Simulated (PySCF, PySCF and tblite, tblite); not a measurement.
**C6H8O: a path driven as rotation about a bond, and NMR exchange**

How fast is rotation about a bond in C6H8O (`COC1=CCC=C1`), and when do the exchanging lines merge?

Programs: PySCF 2.14.0 with density-fitted response routines of our own, and tblite 0.8.0. All values are computed, except where a source is named. Atoms count from 0 throughout.

## 1. The molecule as given

15 atoms, charge 0, multiplicity 1; geometry from: force field or distance geometry start.

Bonds of the start (Å): C0–H7 1.10, C0–H8 1.09, C0–H9 1.10, C0–O1 1.44, C2–C3 1.34, C2–C6 1.45, C3–C4 1.50, C3–H10 1.08, C4–C5 1.51, C4–H11 1.09, C4–H12 1.09, C5–C6 1.35, C5–H13 1.07, C6–H14 1.07, O1–C2 1.35.

## 2. GFN2-xTB relaxation, start minimum

What the job is given:

```
{"job": {"xc": "GFN2-xTB", "basis": "xTB", "kind": "relax"}, "charge": 0, "multiplicity": 1}
C      2.518000    -0.424800     0.011400
O      1.455600    -0.290500    -0.949500
C      0.221400    -0.179100    -0.418000
C     -0.238000    -0.145400     0.835300
C     -1.732500     0.000500     0.836600
C     -2.034800     0.060500    -0.644200
C     -0.887900    -0.040800    -1.341700
H      2.575800     0.470600     0.655000
H      3.457900    -0.512600    -0.533500
H      2.379600    -1.327800     0.621000
H      0.348400    -0.232900     1.741400
H     -2.041200     0.921300     1.333300
H     -2.227200    -0.854400     1.307800
H     -3.012300     0.170800    -1.067300
H     -0.787200    -0.025700    -2.409500
```

Command:

```
$ OMP_NUM_THREADS=1 python ens_run.py task.json out
```

This one command runs the whole study; its stages follow in the order run.

Output:

```text
step      E/eV     max force
  0    -569.98967    1.355
  1    -570.02338    0.674
  2    -570.03419    0.225
  3    -570.03841    0.170
  4    -570.04232    0.137
  5    -570.04431    0.119
  6    -570.04560    0.074
  7    -570.04610    0.056
  8    -570.04642    0.037
  9    -570.04664    0.033
 10    -570.04675    0.025
 11    -570.04681    0.018
 12    -570.04685    0.016
 13    -570.04688    0.016
 14    -570.04690    0.013
 15    -570.04692    0.009
 16    -570.04693    0.009
 17    -570.04695    0.011
 18    -570.04697    0.013
 19    -570.04700    0.015
 20    -570.04703    0.016
 21    -570.04706    0.011
 22    -570.04707    0.008
 23    -570.04708    0.008
 24    -570.04708    0.008
 25    -570.04709    0.006
 26    -570.04709    0.006
 27    -570.04710    0.003
 28    -570.04710    0.003
 29    -570.04710    0.002
```

Gain 0.057 eV; displacement 0.02 Å root mean square.

## 3. Relaxed scan, rotation

What the job is given:

```
{"job": {"xc": "GFN2-xTB", "basis": "xTB", "coordinate": [["t", [3, 2, 1, 0], 0.5], ["t", [6, 2, 1, 0], 0.5]], "kind": "drive"}, "charge": 0, "multiplicity": 1}
C      2.509485    -0.421696     0.017981
O      1.482048    -0.294725    -0.933244
C      0.225072    -0.174423    -0.438825
C     -0.224749    -0.153124     0.829250
C     -1.712034     0.000647     0.814328
C     -2.026584     0.062370    -0.644066
C     -0.898529    -0.040302    -1.353810
H      2.556647     0.457518     0.669148
H      3.437634    -0.509720    -0.543994
H      2.368270    -1.314800     0.635756
H      0.339524    -0.229341     1.738972
H     -2.035132     0.906144     1.333538
H     -2.215398    -0.840341     1.297351
H     -3.025985     0.173071    -1.022642
H     -0.784685    -0.031424    -2.421655
```

Output:

```text
point  coordinate     E/eV
  0    -75.300     -570.02826
  1    -60.500     -569.97725
  2    -45.600     -569.90685
  3    -30.300     -569.85452
  4    -15.100     -569.81919
  5      0.100     -569.81265
  6     15.300     -569.83032
  7     30.400     -569.86209
  8     45.400     -569.89398
  9     60.400     -569.93277
 10     75.200     -569.95736
 11     90.100     -569.96697
```

The highest point is number 5, 5.0 kcal/mol above the first.

## 4. Nudged elastic band, leg 1

The job, as its differences from that of step 3:

```diff
@@ -1,2 +1,2 @@
-{"job": {"xc": "GFN2-xTB", "basis": "xTB", "coordinate": [["t", [3, 2, 1, 0], 0.5], ["t", [6, 2, 1, 0], 0.5]], "kind": "drive"}, "charge": 0, "multiplicity": 1}
+{"job": {"xc": "GFN2-xTB", "basis": "xTB", "kind": "neb"}, "charge": 0, "multiplicity": 1}
 C      2.509485    -0.421696     0.017981
```

Output:

```text
image   E - E0 / eV
  0       0.0000
  1       0.0821
  2       0.1969
  3       0.2315
  4       0.1765
  5       0.1204
  6       0.0791
```

The highest point is number 3, 5.3 kcal/mol above the first.

## 5. Saddle search, leg 1

What the job is given:

```
{"job": {"xc": "GFN2-xTB", "basis": "xTB", "kind": "saddle"}, "charge": 0, "multiplicity": 1}
C      2.435884    -0.479479    -0.256671
O      1.622864     0.668472    -0.367154
C      0.293505     0.432567    -0.112686
C     -0.363996     0.603374     1.046249
C     -1.806062     0.279834     0.840800
C     -1.861577    -0.105171    -0.601745
C     -0.639222    -0.017130    -1.137604
H      2.543725    -0.778763     0.792105
H      3.410402    -0.207788    -0.659653
H      2.027915    -1.322969    -0.824893
H      0.039527     0.937099     1.983833
H     -2.446679     1.137906     1.054911
H     -2.137944    -0.535202     1.488349
H     -2.771232    -0.397576    -1.093413
H     -0.347109    -0.215174    -2.152428
```

Output:

```text
step      E/eV     max force
  0    -569.81563   0.0390
  1    -569.81592   0.0965
  2    -569.81613   0.0333
  3    -569.81629   0.0464
  4    -569.81602   0.0741
  5    -569.81620   0.0391
  6    -569.81632   0.0088
  7    -569.81633   0.0014
lowest wavenumbers (cm-1): -89.5 154.7 161.6 314.3 377.4 388.9
```

Point group C1; 1 imaginary mode, 90i cm⁻¹, carried by C0, O1, H9, H7. Steps downhill from it reached both ends.

## 6. Shieldings, start: BHandHLYP/pcSseg-1

What the job is given:

```
{"job": {"kind": "nmr", "xc": "BHandHLYP", "basis": "pcSseg-1", "pop": false}, "charge": 0, "multiplicity": 1}
C      2.509485    -0.421696     0.017981
O      1.482048    -0.294725    -0.933244
C      0.225072    -0.174423    -0.438825
C     -0.224749    -0.153124     0.829250
C     -1.712034     0.000647     0.814328
C     -2.026584     0.062370    -0.644066
C     -0.898529    -0.040302    -1.353810
H      2.556647     0.457518     0.669148
H      3.437634    -0.509720    -0.543994
H      2.368270    -1.314800     0.635756
H      0.339524    -0.229341     1.738972
H     -2.035132     0.906144     1.333538
H     -2.215398    -0.840341     1.297351
H     -3.025985     0.173071    -1.022642
H     -0.784685    -0.031424    -2.421655
```

Output:

```text
coarse grid: 12568 points
cycle   1  E = -308.3008458861  dE =  1.426e+00  |g| = 4.976e-01  |ddm| = 3.481e+00
cycle   2  E = -308.3196075007  dE = -1.876e-02  |g| = 4.544e-01  |ddm| = 8.027e-01
cycle   3  E = -308.3550244059  dE = -3.542e-02  |g| = 7.238e-02  |ddm| = 3.923e-01
cycle   4  E = -308.3557340272  dE = -7.096e-04  |g| = 3.529e-02  |ddm| = 6.990e-02
cycle   5  E = -308.3560140830  dE = -2.801e-04  |g| = 6.880e-03  |ddm| = 3.346e-02
cycle   6  E = -308.3560245234  dE = -1.044e-05  |g| = 2.720e-03  |ddm| = 8.564e-03
cycle   7  E = -308.3560264653  dE = -1.942e-06  |g| = 4.056e-04  |ddm| = 2.834e-03
final grid: 121432 points
cycle   8  E = -308.4010207758  dE = -2.033e-05  |g| = 3.317e-03  |ddm| = 1.773e-02
cycle   9  E = -308.4010214613  dE = -6.855e-07  |g| = 2.992e-03  |ddm| = 5.148e-03
cycle  10  E = -308.4010234203  dE = -1.959e-06  |g| = 4.321e-04  |ddm| = 2.324e-03
cycle  11  E = -308.4010234509  dE = -3.061e-08  |g| = 1.529e-04  |ddm| = 4.536e-04
cycle  12  E = -308.4010234558  dE = -4.928e-09  |g| = 3.337e-05  |ddm| = 1.798e-04
cycle  13  E = -308.4010234561  dE = -2.440e-10  |g| = 1.300e-05  |ddm| = 3.636e-05
converged SCF energy = -308.4010234561

GIAO shielding tensors (ppm)
atom      isotropic    diamagn.    paramagn.     s11        s22        s33       span
  0 C      129.932     243.716    -113.784    102.621    107.388    179.786     77.165
  1 O      242.346     397.882    -155.537    122.424    284.914    319.700    197.276
  2 C       12.588     252.454    -239.866    -84.298     40.322     81.741    166.040
  3 C       83.925     258.619    -174.694      6.773     81.151    163.850    157.076
  4 C      146.637     249.346    -102.709    136.422    145.944    157.546     21.123
  5 C       41.472     256.515    -215.043    -74.778     40.057    159.137    233.915
  6 C       46.943     251.806    -204.863    -61.403     62.820    139.411    200.814
  7 H       28.243      29.975      -1.731     25.224     25.969     33.537      8.314
  8 H       27.799      27.940      -0.141     23.528     26.183     33.687     10.159
  9 H       28.246      29.628      -1.382     25.224     25.985     33.530      8.306
 10 H       26.876      34.076      -7.200     23.825     27.050     29.752      5.927
 11 H       28.910      29.512      -0.602     24.262     26.899     35.569     11.307
 12 H       28.911      29.168      -0.257     24.264     26.898     35.572     11.308
 13 H       25.255      30.727      -5.473     24.043     25.349     26.372      2.328
 14 H       25.378      31.143      -5.765     23.538     24.785     27.810      4.273
```

It took 25 s on 1 thread of Arm Neoverse N1, shared host; peak memory 0.74 GiB.

In short: HOMO -6.93 eV, LUMO 0.87 eV; dipole 1.26 D.

## 7. Shieldings, saddle of leg 1: BHandHLYP/pcSseg-1

What the job is given:

```
{"job": {"kind": "nmr", "xc": "BHandHLYP", "basis": "pcSseg-1", "pop": false}, "charge": 0, "multiplicity": 1}
C      2.441365    -0.470829    -0.217132
O      1.608383     0.638581    -0.472113
C      0.282871     0.419454    -0.181319
C     -0.329381     0.578075     1.004192
C     -1.781126     0.272929     0.848100
C     -1.893014    -0.090824    -0.596402
C     -0.691818    -0.002527    -1.178159
H      2.416703    -0.752836     0.841536
H      3.449963    -0.164499    -0.488927
H      2.147915    -1.337785    -0.820650
H      0.117091     0.885533     1.931153
H     -2.404229     1.135411     1.094105
H     -2.098458    -0.545275     1.498359
H     -2.822326    -0.373042    -1.056196
H     -0.443938    -0.192367    -2.206546
```

Output:

```text
coarse grid: 12568 points
cycle   1  E = -308.2885847889  dE =  1.395e+00  |g| = 5.196e-01  |ddm| = 3.466e+00
cycle   2  E = -308.3062590226  dE = -1.767e-02  |g| = 4.863e-01  |ddm| = 8.476e-01
cycle   3  E = -308.3467212841  dE = -4.046e-02  |g| = 6.578e-02  |ddm| = 4.425e-01
cycle   4  E = -308.3473926719  dE = -6.714e-04  |g| = 2.802e-02  |ddm| = 6.845e-02
cycle   5  E = -308.3475748718  dE = -1.822e-04  |g| = 5.131e-03  |ddm| = 2.827e-02
cycle   6  E = -308.3475805279  dE = -5.656e-06  |g| = 1.859e-03  |ddm| = 5.830e-03
final grid: 121432 points
cycle   7  E = -308.3928327781  dE = -1.789e-05  |g| = 4.037e-03  |ddm| = 1.454e-02
cycle   8  E = -308.3928318958  dE =  8.823e-07  |g| = 4.567e-03  |ddm| = 6.300e-03
cycle   9  E = -308.3928364920  dE = -4.596e-06  |g| = 4.645e-04  |ddm| = 3.734e-03
cycle  10  E = -308.3928365396  dE = -4.759e-08  |g| = 1.347e-04  |ddm| = 5.295e-04
cycle  11  E = -308.3928365442  dE = -4.591e-09  |g| = 4.288e-05  |ddm| = 1.758e-04
cycle  12  E = -308.3928365446  dE = -4.341e-10  |g| = 1.409e-05  |ddm| = 4.595e-05
converged SCF energy = -308.3928365446

GIAO shielding tensors (ppm)
atom      isotropic    diamagn.    paramagn.     s11        s22        s33       span
  0 C      122.956     242.633    -119.677     86.792    102.155    179.921     93.129
  1 O      285.275     399.329    -114.054    220.167    279.713    355.945    135.778
  2 C       10.500     251.511    -241.011    -94.515     43.699     82.317    176.832
  3 C       61.707     255.783    -194.076    -35.789     65.898    155.012    190.801
  4 C      146.667     250.889    -104.221    135.250    148.258    156.495     21.246
  5 C       42.184     256.872    -214.688    -74.122     41.296    159.380    233.502
  6 C       45.885     252.856    -206.971    -62.576     58.481    141.750    204.326
  7 H       28.385      29.751      -1.365     24.583     26.949     33.625      9.042
  8 H       27.837      28.113      -0.276     24.484     25.182     33.845      9.361
  9 H       28.217      29.684      -1.467     24.374     26.523     33.754      9.380
 10 H       25.893      32.921      -7.028     23.912     25.213     28.553      4.642
 11 H       28.927      28.790       0.136     24.422     26.726     35.631     11.209
 12 H       29.006      29.780      -0.774     24.628     26.895     35.495     10.867
 13 H       25.296      31.044      -5.749     24.082     25.290     26.515      2.433
 14 H       25.300      31.718      -6.418     23.727     24.624     27.551      3.824
```

Run time: 24 s. Hardware: 1 thread of Arm Neoverse N1, shared host; peak memory 0.75 GiB.

Key values: HOMO -7.15 eV, LUMO 0.63 eV; dipole 1.68 D.

## 8. Shieldings, end: BHandHLYP/pcSseg-1

What the job is given:

```
{"job": {"kind": "nmr", "xc": "BHandHLYP", "basis": "pcSseg-1", "pop": false}, "charge": 0, "multiplicity": 1}
C      2.430051    -0.539389    -0.603248
O      1.687906     0.129375     0.387498
C      0.332287     0.055709     0.303780
C     -0.509723     0.638914     1.178904
C     -1.917274     0.349813     0.777133
C     -1.746706    -0.480434    -0.449740
C     -0.443587    -0.641864    -0.710724
H      2.235679    -1.617305    -0.594186
H      3.477063    -0.362847    -0.360761
H      2.220025    -0.141680    -1.601990
H     -0.239436     1.224001     2.035476
H     -2.479828     1.262813     0.569190
H     -2.463183    -0.190052     1.554182
H     -2.572760    -0.873005    -1.013880
H     -0.024696    -1.194627    -1.532215
```

Output:

```text
coarse grid: 12568 points
cycle   1  E = -308.2901682720  dE =  1.428e+00  |g| = 5.174e-01  |ddm| = 3.487e+00
cycle   2  E = -308.3074417164  dE = -1.727e-02  |g| = 4.823e-01  |ddm| = 8.339e-01
cycle   3  E = -308.3481970178  dE = -4.076e-02  |g| = 6.886e-02  |ddm| = 4.088e-01
cycle   4  E = -308.3489425811  dE = -7.456e-04  |g| = 2.890e-02  |ddm| = 6.680e-02
cycle   5  E = -308.3491372505  dE = -1.947e-04  |g| = 5.203e-03  |ddm| = 2.789e-02
cycle   6  E = -308.3491430578  dE = -5.807e-06  |g| = 1.830e-03  |ddm| = 5.729e-03
final grid: 121432 points
cycle   7  E = -308.3946913218  dE = -1.902e-05  |g| = 3.933e-03  |ddm| = 1.726e-02
cycle   8  E = -308.3946908846  dE =  4.372e-07  |g| = 4.289e-03  |ddm| = 6.038e-03
cycle   9  E = -308.3946948990  dE = -4.014e-06  |g| = 4.840e-04  |ddm| = 3.271e-03
cycle  10  E = -308.3946949477  dE = -4.863e-08  |g| = 1.249e-04  |ddm| = 4.932e-04
cycle  11  E = -308.3946949514  dE = -3.734e-09  |g| = 3.331e-05  |ddm| = 1.567e-04
cycle  12  E = -308.3946949517  dE = -2.481e-10  |g| = 1.318e-05  |ddm| = 3.548e-05
converged SCF energy = -308.3946949517

GIAO shielding tensors (ppm)
atom      isotropic    diamagn.    paramagn.     s11        s22        s33       span
  0 C      129.744     243.019    -113.275    105.407    105.883    177.941     72.534
  1 O      262.301     397.164    -134.863    157.840    313.183    315.881    158.041
  2 C       15.239     253.142    -237.903    -82.465     46.820     81.362    163.827
  3 C       73.898     254.072    -180.174    -10.793     80.062    152.426    163.219
  4 C      147.030     250.562    -103.532    134.378    149.897    156.814     22.436
  5 C       40.322     256.117    -215.795    -75.227     37.224    158.971    234.198
  6 C       54.507     256.431    -201.924    -59.470     67.962    155.029    214.498
  7 H       28.157      29.273      -1.116     24.928     25.888     33.654      8.726
  8 H       27.875      27.702       0.173     23.687     26.243     33.696     10.009
  9 H       28.152      29.563      -1.410     24.917     25.890     33.650      8.733
 10 H       26.312      32.385      -6.073     23.644     26.564     28.729      5.085
 11 H       28.943      29.241      -0.298     24.373     26.685     35.771     11.399
 12 H       28.943      28.979      -0.035     24.375     26.685     35.770     11.395
 13 H       25.206      31.372      -6.166     24.044     25.095     26.479      2.435
 14 H       25.285      32.771      -7.486     23.120     23.755     28.981      5.861
```

Run time: 24 s. Hardware: 1 thread of Arm Neoverse N1, shared host; peak memory 0.75 GiB.

This run: HOMO -6.70 eV, LUMO 0.65 eV; dipole 1.57 D.

## 9. The path in numbers

What the job is given:

```
{"job": {"smiles": "COC1=CCC=C1", "charge": 0, "mult": 1, "motion": "rotation", "what": "enol ether", "atoms": [2, 1], "drives": [{"terms": [["t", [3, 2, 1, 0], 0.5], ["t", [6, 2, 1, 0], 0.5]], "by": 180, "n": 12}], "study": "path", "level": {"kind": "nmr", "xc": "BHandHLYP", "basis": "pcSseg-1"}, "fields": [80, 200, 900], "first": 4, "seed": 875, "kind": "path"}, "charge": 0, "multiplicity": 1}
C      2.509485    -0.421696     0.017981
O      1.482048    -0.294725    -0.933244
C      0.225072    -0.174423    -0.438825
C     -0.224749    -0.153124     0.829250
C     -1.712034     0.000647     0.814328
C     -2.026584     0.062370    -0.644066
C     -0.898529    -0.040302    -1.353810
H      2.556647     0.457518     0.669148
H      3.437634    -0.509720    -0.543994
H      2.368270    -1.314800     0.635756
H      0.339524    -0.229341     1.738972
H     -2.035132     0.906144     1.333538
H     -2.215398    -0.840341     1.297351
H     -3.025985     0.173071    -1.022642
H     -0.784685    -0.031424    -2.421655
```

Output:

```text
stationary points (kcal/mol above the start)
  n  kind          group   xTB      DFT    lowest mode
  0  minimum      Cs       0.00     0.00     110.7
  1  saddle       C1       5.32     5.17     -89.5
  2  minimum      Cs       1.82     3.94      82.3

GFN2-xTB energies: T/K, barrier G, reaction G (kcal/mol), k forward, k back (1/s)
 150.00     4.91     1.70   4.44e+05   1.35e+08
 200.00     4.96     1.70   3.14e+07   2.28e+09
 250.00     5.04     1.71    4.1e+08   1.27e+10
 298.15     5.13     1.71   2.17e+09    3.9e+10
 350.00     5.23     1.72   7.88e+09   9.32e+10
 400.00     5.35     1.73      2e+10   1.75e+11
 500.00     5.61     1.75   7.39e+10   4.29e+11

BHandHLYP/pcSseg-1 + D3(BJ) energies: T/K, barrier G, reaction G (kcal/mol), k forward, k back (1/s)
 150.00     4.76     3.82   7.29e+05    2.7e+11
 200.00     4.82     3.82   4.55e+07   6.84e+11
 250.00     4.89     3.83   5.52e+08   1.22e+12
 298.15     4.98     3.83   2.79e+09   1.79e+12
 350.00     5.09     3.84   9.74e+09   2.42e+12
 400.00     5.20     3.85    2.4e+10   3.03e+12
 500.00     5.46     3.87   8.57e+10   4.19e+12
```

Barriers by level (kcal/mol; entropies in cal/(mol K)). Zero-point and thermal terms come from xTB in every row. ΔG‡ leaves symmetry out; the rate counts equivalent paths (a factor of 2); effective ΔG‡, where given, is the barrier that would give that rate by Eyring's equation alone:

```csv
level,ΔE‡,with zero-point,ΔH‡,ΔS‡,ΔG‡ (298 K),ΔE of reaction,k at 298 K (1/s),effective ΔG‡
GFN2-xTB,5.32,4.84,4.48,-2.2,5.13,1.82,2.2e+09,4.72
BHandHLYP/pcSseg-1 + D3(BJ),5.17,4.69,4.34,-2.2,4.98,3.94,2.8e+09,4.57
```

Sites that the driver pairs across this motion, and where their lines would merge (no couplings; faster rotations or exchange between molecules can average them sooner):

```csv
nucleus,sites: shielding (ppm),proton frequency (MHz),spread (Hz),coalescence (K),lines at 298 K
¹⁷O,O1: 242.3; O1 (end): 262.3,900,2436,not given,–
¹³C,C3: 83.9; C3 (end): 73.9,900,2270,not given,–
¹³C,C6: 46.9; C6 (end): 54.5,900,1712,not given,–
¹³C,C2: 12.6; C2 (end): 15.2,900,600,not given,–
¹H,H10: 26.88; H10 (end): 26.31,900,507,not given,–
¹³C,C5: 41.5; C5 (end): 40.3,900,260,not given,–
¹³C,C4: 146.6; C4 (end): 147.0,900,89,not given,–
¹H,H14: 25.38; H14 (end): 25.29,900,83,not given,–
```

A dash: the driver gave no coalescence for this row (it judged the minor form too scarce).

Rows that set an atom against itself at the end compare its shielding in the two forms.

Lines of quadrupolar nuclei are broad, so their coalescence could hardly be seen.

## 10. Results

| quantity | value |
| --- | --- |
| barrier (BHandHLYP/pcSseg-1 + D3(BJ)) | ΔE‡ 5.2, ΔG‡(298 K) 5.0 kcal/mol |
| barrier (GFN2-xTB) | ΔE‡ 5.3 kcal/mol |
| rate at 298 K | 2.8e+09 s⁻¹ |
| end of the path | 3.9 kcal/mol from the start |

DFT puts the top 5.2 kcal/mol above the start (xTB: 5.3); the rate from the DFT barrier is 2.8e+09 s⁻¹ at 298 K. An error of 1.4 kcal/mol changes that rate tenfold.
